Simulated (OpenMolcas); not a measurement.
**triplet AlCl2F: levels of theory compared**

Aim: a comparison of 3 runs (UHF/def2-SVPD, UTPSS/def2-SVPD, ROMP2/def2-SVPD) of triplet AlCl2F. 

Program for the calculation: OpenMolcas 26.06.

2 further runs of the same task are left out: 2 set aside as unsound or not needed.

### Step 1. The structure to begin with

AlCl2F has 4 atoms, charge 0, and is taken as a triplet. SMILES of the parent species: `[F][Al]([Cl])[Cl]`. The coordinates come from a PBE0-D4/def2-TZVP relaxation. That shape belongs to the parent species and isn't relaxed for this state.

Bond lengths: F1–Al2 1.633 Å, Al2–Cl3 2.065 Å, Al2–Cl4 2.065 Å. Angles: F1–Al2–Cl3 119.2°, F1–Al2–Cl4 119.2°, Cl3–Al2–Cl4 121.5°.

### Step 2. The energy at UHF/def2-SVPD (run 1)

mol.xyz reads:

```xyz
4

F      0.087420     0.388220     1.682350
Al     0.004800     0.021530     0.093600
Cl     1.223040    -1.463690    -0.663450
Cl    -1.315270     1.053930    -1.112510
```

calc.inp reads:

```
&GATEWAY
 BasLib=$CurrDir
 Coord=mol.xyz
 Basis=def2-SVPD
 Group=NoSym

&SEWARD

&SCF
 UHF
 Spin=3
 Thresholds=1e-10 1e-07 1e-07 1e-05
 PrOrbitals=1 1
```

The basis set def2-SVPD is read from a file made from the Basis Set Exchange's data (not shown).

Run with:

```sh
$ export MOLCAS_MEM=1860
$ pymolcas calc.inp > calc.log
```

Log:

```text
--- Start Module: gateway ---
[...]
--- Stop Module: gateway /rc=_RC_ALL_IS_WELL_ ---
--- Start Module: seward ---
[...]
      Basis functions          101
--- Stop Module: seward /rc=_RC_ALL_IS_WELL_ ---
[...]
--- Start Module: scf ---
[...]
       Convergence after  34 Iterations
[...]
::    Total SCF energy                              -1259.8749247679
[...]
      Total spin, S                                     1.0124779521
[...]
      Total electronic charge=   56.000000
      Total            charge=   -0.000000
[...]
      Dipole Moment (debye):
      Origin of the operator (angstrom)=   -0.0124   -0.0550   -0.2382
                   X= -1.3588E-01               Y= -5.7697E-01               Z= -2.4659E+00           Total=  2.5362E+00
      Quadrupole Moment (debye*angstrom):
[...]
--- Stop Module: scf /rc=_RC_ALL_IS_WELL_ ---
[...]
```

Run time: 23 s. Hardware: 1 thread of Arm Neoverse V1, shared host; peak memory 0.57 GiB.

### Step 3. A single-point energy at UTPSS/def2-SVPD (run 2)

test.input reads:

```
>>> EXPORT MOLCAS_PRINT=2

&GATEWAY
  BasLib = $CurrDir
  Coord
  4
  angstrom
  F        0.087420       0.388220       1.682350
  Al       0.004800       0.021530       0.093600
  Cl       1.223040      -1.463690      -0.663450
  Cl      -1.315270       1.053930      -1.112510
  Basis = def2-SVPD
  Group = NoSym

&SEWARD
  GridInput
  Grid=UltraFine
  End of Grid

&SCF
  UHF
  Spin = 3
  KSDFT = 2
  1.0 MGGA_X_TPSS
  1.0 MGGA_C_TPSS
  Thresholds = 1e-10 1e-07 1e-07 1e-05
  PrOrbitals = 0
```

The basis set def2-SVPD is read from a file made from the Basis Set Exchange's data (not shown).

Run with:

```sh
$ export MOLCAS_MEM=1860
$ pymolcas test.input > test.log
```

Log:

```text
--- Start Module: gateway ---
[...]
--- Stop Module: gateway /rc=_RC_ALL_IS_WELL_ ---
--- Start Module: seward ---
[...]
      Basis functions          101
--- Stop Module: seward /rc=_RC_ALL_IS_WELL_ ---
[...]
--- Start Module: scf ---
[...]
       Convergence after  36 Iterations
[...]
::    Total KS-DFT energy                           -1262.2997459615
[...]
      Total spin, S                                     1.0012786765
[...]
      Total electronic charge=   56.000000
      Total            charge=   -0.000000
[...]
      Dipole Moment (debye):
      Origin of the operator (angstrom)=   -0.0124   -0.0550   -0.2382
                   X= -9.2837E-02               Y= -4.1708E-01               Z= -1.8136E+00           Total=  1.8633E+00
      Quadrupole Moment (debye*angstrom):
[...]
--- Stop Module: scf /rc=_RC_ALL_IS_WELL_ ---
[...]
```

It took 1.8 min on 1 thread of Arm Neoverse V1, shared host; peak memory 0.57 GiB.

### Step 4. The energy at ROMP2/def2-SVPD (run 3)

mol.inp reads:

```
* AlCl2F ROMP2

&gateway
 baslib = $CurrDir
 basisset
 F.def2-SVPD....
 F1 0.087420 0.388220 1.682350 angstrom
 End of Basis
 basisset
 Al.def2-SVPD....
 Al2 0.004800 0.021530 0.093600 angstrom
 End of Basis
 basisset
 Cl.def2-SVPD....
 Cl3 1.223040 -1.463690 -0.663450 angstrom
 Cl4 -1.315270 1.053930 -1.112510 angstrom
 End of Basis

&seward

&scf
 uhf
 spin = 3
 thresholds = 1e-10 1e-07 1e-07 1e-05
 prorbitals = 1

&rasscf
 fileorb = $Project.UnaOrb
 spin = 3
 nactel = 2 0 0
 inactive = 27
 ras2 = 2
 outorbitals = Canonical
 orblisting = Nothing

&caspt2
 ipea = 0.0
 frozen = 16
```

The basis set def2-SVPD is read from a file made from the Basis Set Exchange's data (not shown).

Run with:

```sh
$ export MOLCAS_MEM=1860
$ pymolcas mol.inp > mol.log
```

Log:

```text
--- Start Module: gateway ---
[...]
--- Stop Module: gateway /rc=_RC_ALL_IS_WELL_ ---
[...]
      Basis functions          101
[...]
       Convergence after  34 Iterations
[...]
::    Total SCF energy                              -1259.8749247679
[...]
      Total spin, S                                     1.0124779521
[...]
--- Start Module: rasscf ---
[...]
      Number of active orbitals                  2
[...]
      Spin quantum number                      1.0
[...]
      Active orbitals                            2
[...]
      Number of CSFs                             1
[...]
      Number of root(s) required                 1
[...]
      Convergence after 16 iterations
[...]
      printout of CI-coefficients larger than  0.05 for root  1
      energy=   -1259.865460
      conf/sym  11     Coeff  Weight
             1  uu   1.00000 1.00000
      Natural orbitals and occupation numbers for root  1
      sym 1:   1.000000   1.000000
      ************************************************************************************************************************
      *                                                    Final results                                                     *
[...]
::    RASSCF root number  1 Total energy:  -1259.86545967
[...]
      Total electronic charge=   56.000000
      Total            charge=   -0.000000
[...]
      Dipole Moment (debye):
      Origin of the operator (angstrom)=   -0.0124   -0.0550   -0.2382
                   X= -1.2831E-01               Y= -5.5985E-01               Z= -2.3888E+00           Total=  2.4568E+00
      Quadrupole Moment (debye*angstrom):
[...]
--- Stop Module: rasscf /rc=_RC_ALL_IS_WELL_ ---
[...]
--- Start Module: caspt2 ---
[...]
 ###    WARNING: User changed nr of frozen orbitals.                         ###
 ###############################################################################
[...]
      E2 (Variational):          -0.5788312513
      Total energy:           -1260.4442909214
[...]
      Reference weight:           0.80661
[...]
::    CASPT2 Root  1     Total energy:  -1260.44429092
[...]
--- Stop Module: caspt2 /rc=_RC_ALL_IS_WELL_ ---
[...]
```

Wall time 36 s (1 thread of Arm Neoverse V1, shared host); peak memory 0.57 GiB.

### Step 5. The series

```
run            level  integration grid  frozen core orbitals   energy (Eh)  dipole moment (D)  HOMO energy (eV)   ⟨S²⟩  wall time
  1    UHF/def2-SVPD                 –                     –  -1259.874925               2.54             -4.79  2.038       23 s
  2  UTPSS/def2-SVPD         UltraFine                     –  -1262.299746               1.86             -2.89  2.004    1.8 min
  3  ROMP2/def2-SVPD                 –                    16  -1260.444291                  –                 –      –       36 s
```

### Step 6. Results

| quantity | value |
| --- | --- |
| run 3: total energy | -1260.44429 Eh |

All runs together took 2.7 min, the longest 1.8 min.
